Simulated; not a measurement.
# LaNi2Si2 (ThCr2Si2 type): how the settings move a calculation

Question: which choices in the input matter for LaNi2Si2 (ThCr2Si2 type)?

Method: reference: DFT PBE, scalar-relativistic, plane waves, PAW.

3 further runs of the same task are left out: 2 that didn't finish, 1 set aside as unsound or not needed. Runs told in other sessions of the task aren't counted.

## Step 1: The system as given

It takes space group I4/mmm (No. 139, tetragonal). The conventional cell has a = 3.965 Å, b = 3.965 Å, c = 10.384 Å, α = 90.00°, β = 90.00°, γ = 90.00°. La (site symmetry 4/mmm) has 8 Si at 3.09 Å and 8 Ni at 3.27 Å in its first shell of neighbours. Around Ni (site symmetry -4m2) lie 4 Si at 2.36 Å. Around Si (site symmetry 4mm) lie 4 Ni at 2.36 Å and 1 Si at 2.62 Å and 4 La at 3.09 Å.

Coordinates:

```xyz
5
Lattice="-1.9826 1.9826 5.1920 1.9826 -1.9826 5.1920 1.9826 1.9826 -5.1920" Properties=species:S:1:pos:R:3 pbc="T T T"
La    0.0000    0.0000    0.0000
Ni    0.0000    1.9826    2.5960
Ni    1.9826    0.0000    2.5960
Si    0.0000    0.0000    3.8836
Si    0.0000    0.0000    6.5004
```

## Step 2: The reference run

input.yaml

```yaml
crystal:
  lattice:
    - [-1.9825779618, 1.9825779618, 5.1919987218]
    - [1.9825779618, -1.9825779618, 5.1919987218]
    - [1.9825779618, 1.9825779618, -5.1919987218]
  atoms:
    - { symbol: La, position: [0.0, 0.0, 0.0] }
    - { symbol: Ni, position: [0.75, 0.25, 0.5], spin: 0.05 }
    - { symbol: Ni, position: [0.25, 0.75, 0.5], spin: -0.05 }
    - { symbol: Si, position: [0.374, 0.374, 0.0] }
    - { symbol: Si, position: [0.626, 0.626, 0.0] }
basis:
  ecutwfc: 420
  ecutrho_ratio: 4
kpoints:
  mp_grid: { grid: [8, 8, 8] }
hamiltonian:
  xc: pbe
scf:
  occupations: { method: gaussian, width: 0.05 }
  lower_state_search: "off"
output:
  forces: true
  stress: true
  eigenvalues: true
  populations: true
magnetization:
  spin_polarized: true
relax:
  f_tol: 0.015
  max_steps: 40
  cell: { stress_tol: 0.15, fix: [volume] }
checkpoint:
  read: start.run
  write: ck
  compress: false
  write_wavefunctions: false
  write_every: 100000
```

On the command line:

```sh
dft run input.yaml --threads 8 --pin off --max-ram 12288MiB --backend cpu --events-out ev --progress --plain --runs-dir out
```

Excerpt of the output:

```text
[...]
Basis set: ecut = 420 eV, 1597 PW (Γ), FFT grids on a1+a3, a2+a3, a3, exchange–correlation on 54×54×80 points (8 copies of the dense FFT grid, shifted against one another)
[...]
Magnetic group: BNS 139.538 (UNI 1198), of the structure as read, at distance tolerance 4.3e-5 Å
k-points: 59 of 512 (time reversal used)
[...]
SCF iter   1: F=—  HF=-19204.837143 eV  |F-HF|=—  |Δ(HF+E_count)|=         —  Δρ=8.46e-7 (↑8.46e-7 ↓7.14e-7)  dr2=1.09e-9  dr2_m=7.64e-12  M=0.000 μB ∫|m|=0.000 μB  β_m=0.30  ethr=1.54e-6  ⟨swp⟩=3.4  Hψ=26695  notcnv=0
[...]
preconditioner: auto → Kerker (q_TF=auto, 2.555 Å⁻¹)  [metal: Δε(μ)=0.019 eV  Ē_g=7.105 eV  σ=0.050 eV  W_gap=0.21  n_scr=32 (ndim 8)  ℏωp=25.0 eV  f_vac=0.000  D(μ)=4.50/eV (n_scr^D=32)]
[...]
SCF iter   2: F=—  HF=-19204.837142 eV  |F-HF|=—  |Δ(HF+E_count)|=   1.25e-6  Δρ=7.25e-7 (↑5.72e-7 ↓7.25e-7)  dr2=1.23e-9  dr2_m=5.53e-12  M=0.000 μB ∫|m|=0.000 μB  β_m=0.30  ethr=1.98e-12  ⟨swp⟩=9.8  Hψ=19371  notcnv=0
[...]
relax step   1: F+E_penalty+E_count = -19204.83714213 eV  Δ(F+E_penalty+E_count) = +0.000e0 eV  max|allowed force component| = 6.876e-1 eV/Å  Δτ_max = 0.0000 Å  P = +0.512 GPa  Ω = 81.631 Å³  fix = [volume]  reactions: volume +0.512 GPa  (3 SCF iters, dr2 thre
Basis set: ecut = 420 eV, 1637 PW (Γ), FFT grids on a1+a3, a2+a3, a3, exchange–correlation on 54×54×80 points (8 copies of the dense FFT grid, shifted against one another)
[...]
relax step   2: F+E_penalty+E_count = -19205.02463116 eV  Δ(F+E_penalty+E_count) = -1.875e-1 eV  max|allowed force component| = 2.334e-1 eV/Å  Δτ_max = 0.0424 Å  P = +0.668 GPa  Ω = 81.631 Å³  energy of the carried Pulay correction = +7.372e-16 eV  fix = [volu
Basis set: ecut = 420 eV, 1629 PW (Γ), FFT grids on a1+a3, a2+a3, a3, exchange–correlation on 54×54×80 points (8 copies of the dense FFT grid, shifted against one another)
[...]
relax step   3: F+E_penalty+E_count = -19205.04110219 eV  Δ(F+E_penalty+E_count) = -1.647e-2 eV  max|allowed force component| = 5.399e-2 eV/Å  Δτ_max = 0.0194 Å  P = +0.761 GPa  Ω = 81.631 Å³  energy of the carried Pulay correction = +4.850e-18 eV  fix = [volu
[...]
relax step   4: F+E_penalty+E_count = -19205.04179445 eV  Δ(F+E_penalty+E_count) = -6.923e-4 eV  max|allowed force component| = 3.738e-2 eV/Å  Δτ_max = 0.0017 Å  P = +0.803 GPa  Ω = 81.631 Å³  energy of the carried Pulay correction = +1.455e-17 eV  fix = [volu
[...]
relax step   5: F+E_penalty+E_count = -19205.04196218 eV  Δ(F+E_penalty+E_count) = -1.677e-4 eV  max|allowed force component| = 5.441e-3 eV/Å  Δτ_max = 0.0036 Å  P = +0.861 GPa  Ω = 81.631 Å³  energy of the carried Pulay correction = +9.701e-18 eV  fix = [volu
Basis set: ecut = 420 eV, 1629 PW (Γ), FFT grids on a1+a3, a2+a3, a3, exchange–correlation on 60×60×80 points (8 copies of the dense FFT grid, shifted against one another)
[...]
relax step   6: F+E_penalty+E_count = -19205.04225945 eV  Δ(F+E_penalty+E_count) = -2.973e-4 eV  max|allowed force component| = 5.707e-3 eV/Å  Δτ_max = 0.0000 Å  P = +0.878 GPa  Ω = 81.631 Å³  fix = [volume]  reactions: volume +0.878 GPa  stress off target by 
[...]
SCF converged after 8 iterations
Magnetization: 0.0000 μB (27.5000 up, 27.5000 down)
[...]
Free energy (F): -19205.042259 eV
[...]
E sigma→0 (E₀):  -19205.039478 eV
[...]
Fermi energy:    13.156065 eV
[...]
  P = ⅓ Tr σ = 0.8777 GPa (8.777 kbar)
[...]
--- Relaxed structure (5 steps of the walk, 5 accepted, 1 SCFs on fresh bases) ---
[...]
```

Wall time 37 s (8 threads of Arm Neoverse V1, shared host); peak memory 0.59 GiB.

## Step 3: Changing settings: dispersion d3bjatm, lower_state_search left out

input.yaml

```yaml
crystal:
  lattice:
    - [-2.050190534075, 2.050190534075, 4.855195002086]
    - [2.050190534075, -2.050190534075, 4.855195002086]
    - [2.050190534075, 2.050190534075, -4.855195002086]
  atoms:
    - { symbol: La, position: [7.517582399548e-20, 7.517582399548e-20, -8.662788299222e-34] }
    - { symbol: Ni, position: [0.75, 0.25, 0.5], spin: 0.8 }
    - { symbol: Ni, position: [0.25, 0.75, 0.5], spin: -0.8 }
    - { symbol: Si, position: [0.3675333145345, 0.3675333145345, 4.73145163091e-18] }
    - { symbol: Si, position: [0.6324666854655, 0.6324666854655, 6.863170899685e-18] }
basis:
  ecutwfc: 420
  ecutrho_ratio: 4
kpoints:
  mp_grid: { grid: [8, 8, 8] }
hamiltonian:
  xc: pbe
  dispersion: d3bjatm
scf:
  occupations: { method: gaussian, width: 0.05 }
output:
  forces: true
  stress: true
  write_density: true
  write_potential: true
  elf: true
  volumetric_format: npy
magnetization:
  spin_polarized: true
```

On the command line:

```sh
dft run input.yaml --threads 8 --pin off --max-ram 12288MiB --backend cpu --events-out ev --progress --plain --runs-dir out
```

Output, shortened:

```text
Warning: RAYON_NUM_THREADS=8 ignored (pool sized by the plan → 8); use --threads N
[...]
Pseudopotentials: kind: paw
Pseudopotential: La, paw, valence charge 11, recommended cutoff 420 eV (normal), La.paw
Pseudopotential: Ni, paw, valence charge 18, recommended cutoff 420 eV (normal), Ni.paw
Pseudopotential: Si, paw, valence charge 4, recommended cutoff 420 eV (normal), Si.paw
Functional definition: PBE
[...]
Crystal: 5 atoms, lattice volume = 81.631 Å³
Basis set: ecut = 420 eV, 1629 PW (Γ), exchange–correlation on 80×80×80 points (8 copies of the dense FFT grid, shifted against one another)
Bands: 34, of which v1, the nominal top of the filled ones, is band 28 counted from 1 (27 counted from 0)
Symmetry: 8 space group operations
Space group: I-4m2 (ITA 119), of the structure as read, at distance tolerance 4.3e-5 Å
Magnetic group: BNS 139.538 (UNI 1198), of the structure as read, at distance tolerance 4.3e-5 Å
k-points: 59 of 512 (time reversal used)
[...]
Starting moments: Σ|m| = 1.6 μB on 2 of 5 sites
Starting magnetic order: antiferromagnet; an inversion exchanges its spin sublattices: spin-degenerate at every k-point
[...]
SCF iter   1: F=—  HF=-19209.290564 eV  |F-HF|=—  |Δ(HF+E_count)|=         —  Δρ=8.56e-2 (↑8.56e-2 ↓8.56e-2)  dr2=1.74e1  dr2_m=8.01e-1  M=-0.000 μB ∫|m|=0.748 μB  β_m=0.30  ethr=3.10e-3  ⟨swp⟩=6.2  Hψ=16052  notcnv=0
[...]
spin=Collinear: Kerker preconditioning applied to the charge; magnetization (m = ρ↑ − ρ↓) channel mixes plain (no charge-response kernel on spin).
[...]
SCF iter  13: F=-19207.081098 eV  HF=-19207.081098 eV  |F-HF|=3.20e-10  |Δ(HF+E_count)|=  5.82e-10  Δρ=4.50e-7 (↑4.50e-7 ↓4.46e-7)  dr2=2.56e-10  dr2_m=3.11e-13  M=-0.000 μB ∫|m|=0.000 μB  ethr=5.09e-12  ⟨swp⟩=12.2  Hψ=26772  notcnv=0
[...]
WARN: the starting moments were not kept: the SCF closed with an absolute magnetisation of 5.9e-7 μB, where they sum to 1.6 μB in size (2 sites). That is at most 0.1 of that sum. Measured as dr2_m measures the in/out step, that magnetisation stands 1.8e-13 eV from none, at or under the [...]
SCF converged after 13 iterations
Magnetization: -0.0000 μB (27.5000 up, 27.5000 down)
Absolute magnetization: 0.0000 μB (∫|ρ↑−ρ↓|, with the PAW one-centre terms)
Spin contamination: 0.0000 ħ² per cell (⟨S²⟩ above its minimum at these occupations)
Per-site moments (μB) at R_I (Å): [(-8.607075372875015e-9, 1.3084210205696851), (-1.5599488738479204e-7, 0.9679111835382722), (8.776850876581048e-8, 0.9679111835382722), (1.2060004198271331e-8, 0.9679111835382722), (1.2060004291331514e-8, 0.9679111835382722)]
Free energy (F): -19207.081098 eV
[...]
E sigma→0 (E₀):  -19207.078316 eV
Entropy (-TS):   -0.005564 eV (-1.113 meV/atom)
Fermi energy:    13.156067 eV
[...]
--- Forces (eV/Å), atoms counted from 1 ---
  atom   1  La     0.00000000     0.00000000    -0.00000000
  atom   2  Ni    -0.00000000     0.00000000    -0.00000000
  atom   3  Ni     0.00000000     0.00000000     0.00000000
  atom   4  Si     0.00000000     0.00000000     0.00057737
  atom   5  Si    -0.00000000     0.00000000    -0.00057737
[...]
--- Stress (GPa, compression-positive) ---
       -2.810345       0.000000       0.000000
        0.000000      -2.810345       0.000000
        0.000000       0.000000      -2.723669
  P = ⅓ Tr σ = -2.7815 GPa (-27.815 kbar)
--- Band table (eV; the first three rows and the last of 118) ---
[...]
```

It took 25 s on 8 threads of Arm Neoverse V1, shared host; peak memory 0.68 GiB.

The energy moves by -407.8 meV/atom, nearly all of it the dispersion term itself (-407.8 meV/atom); that offset belongs to the model and is no gain or loss of stability; the pressure goes from 0.9 to -2.8 GPa.

## Step 4: Changing settings: occupations.method fermi_dirac, occupations.width 0.005, n_extra_bands 32, lower_state_search left out

input.yaml

```yaml
crystal:
  lattice:
    - [-2.050190534075, 2.050190534075, 4.855195002086]
    - [2.050190534075, -2.050190534075, 4.855195002086]
    - [2.050190534075, 2.050190534075, -4.855195002086]
  atoms:
    - { symbol: La, position: [7.517582399548e-20, 7.517582399548e-20, -8.662788299222e-34] }
    - { symbol: Ni, position: [0.75, 0.25, 0.5], spin: 0.8 }
    - { symbol: Ni, position: [0.25, 0.75, 0.5], spin: -0.8 }
    - { symbol: Si, position: [0.3675333145345, 0.3675333145345, 4.73145163091e-18] }
    - { symbol: Si, position: [0.6324666854655, 0.6324666854655, 6.863170899685e-18] }
basis:
  ecutwfc: 420
  ecutrho_ratio: 4
kpoints:
  mp_grid: { grid: [8, 8, 8] }
hamiltonian:
  xc: pbe
scf:
  occupations: { method: fermi_dirac, width: 0.005 }
  n_extra_bands: 32
output:
  forces: true
  stress: true
  write_density: true
  write_potential: true
  elf: true
  volumetric_format: npy
magnetization:
  spin_polarized: true
```

On the command line:

```sh
dft run input.yaml --threads 8 --pin off --max-ram 12288MiB --backend cpu --events-out ev --progress --plain --runs-dir out
```

Output, shortened:

```text
Warning: RAYON_NUM_THREADS=8 ignored (pool sized by the plan → 8); use --threads N
scf.n_extra_bands = 32 over 28 filled bands (N_el = 55.0): the run solves 60 bands
[...]
Pseudopotentials: kind: paw
Pseudopotential: La, paw, valence charge 11, recommended cutoff 420 eV (normal), La.paw
Pseudopotential: Ni, paw, valence charge 18, recommended cutoff 420 eV (normal), Ni.paw
Pseudopotential: Si, paw, valence charge 4, recommended cutoff 420 eV (normal), Si.paw
Functional definition: PBE
[...]
Crystal: 5 atoms, lattice volume = 81.631 Å³
Basis set: ecut = 420 eV, 1629 PW (Γ), exchange–correlation on 80×80×80 points (8 copies of the dense FFT grid, shifted against one another)
Bands: 60, of which v1, the nominal top of the filled ones, is band 28 counted from 1 (27 counted from 0)
Symmetry: 8 space group operations
Space group: I-4m2 (ITA 119), of the structure as read, at distance tolerance 4.3e-5 Å
Magnetic group: BNS 139.538 (UNI 1198), of the structure as read, at distance tolerance 4.3e-5 Å
k-points: 59 of 512 (time reversal used)
[...]
WARN: the starting moments were not kept: the SCF closed with an absolute magnetisation of 4.1e-7 μB, where they sum to 1.6 μB in size (2 sites). That is at most 0.1 of that sum. Measured as dr2_m measures the in/out step, that magnetisation stands 5.5e-14 eV from none, at or under the [...]
Magnetization: 0.0000 μB (27.5000 up, 27.5000 down)
Absolute magnetization: 0.0000 μB (∫|ρ↑−ρ↓|, with the PAW one-centre terms)
Spin contamination: 0.0000 ħ² per cell (⟨S²⟩ above its minimum at these occupations)
Per-site moments (μB) at R_I (Å): [(2.3802295617505763e-9, 1.3084210205696851), (9.544852059610407e-8, 0.9679111835382722), (-4.4953424445661285e-8, 0.9679111835382722), (2.181694177392128e-9, 0.9679111835382722), (2.1816941442685886e-9, 0.9679111835382722)]
Free energy (F): -19205.039644 eV
[...]
E sigma→0 (E₀):  -19205.039464 eV
Entropy (-TS):   -0.000359 eV (-0.072 meV/atom)
Fermi energy:    13.155258 eV
[...]
--- Forces (eV/Å), atoms counted from 1 ---
  atom   1  La     0.00000000     0.00000000     0.00000000
  atom   2  Ni    -0.00000000     0.00000000    -0.00000000
  atom   3  Ni     0.00000000     0.00000000     0.00000000
  atom   4  Si     0.00000000     0.00000000     0.01812274
  atom   5  Si    -0.00000000     0.00000000    -0.01812274
[...]
--- Stress (GPa, compression-positive) ---
        0.780840       0.000000       0.000000
        0.000000       0.780840       0.000000
        0.000000       0.000000       0.969924
  P = ⅓ Tr σ = 0.8439 GPa (8.439 kbar)
--- Band table (eV; the first three rows and the last of 118) ---
[...]
```

Run time: 35 s. Hardware: 8 threads of Arm Neoverse V1, shared host; peak memory 0.96 GiB.

Changing the smearing, band count and search for lower states hardly moves the energy: 0.0 meV/atom.

## Step 5: Comparison

```csv
run,ending,energy change,pressure (GPa),gap (eV),force (eV/Å),cycles,time
reference,converged,0,0.9,0.00,0.01,-,37 s
"1: dispersion d3bjatm, lower_state_search left out",converged,-407.8 meV/atom (dispersion and other settings together),-2.8,0.00,0.00,13,25 s
"2: occupations.method fermi_dirac, occupations.width 0.005, n_extra_bands 32, lower_state_search left out",converged,0.0 meV/atom (σ→0),0.8,0.00,0.02,15,35 s
```

Times don't compare one to one where runs were asked for different outputs or read a saved state (see the inputs); cycles may leave out searches for a lower state.

What this shows: «occupations.method fermi_dirac, occupations.width 0.005, n_extra_bands 32, lower_state_search left out» leaves the energy as it was. The pressure spans -2.8 to 0.9 GPa over the reference and the converged variants.
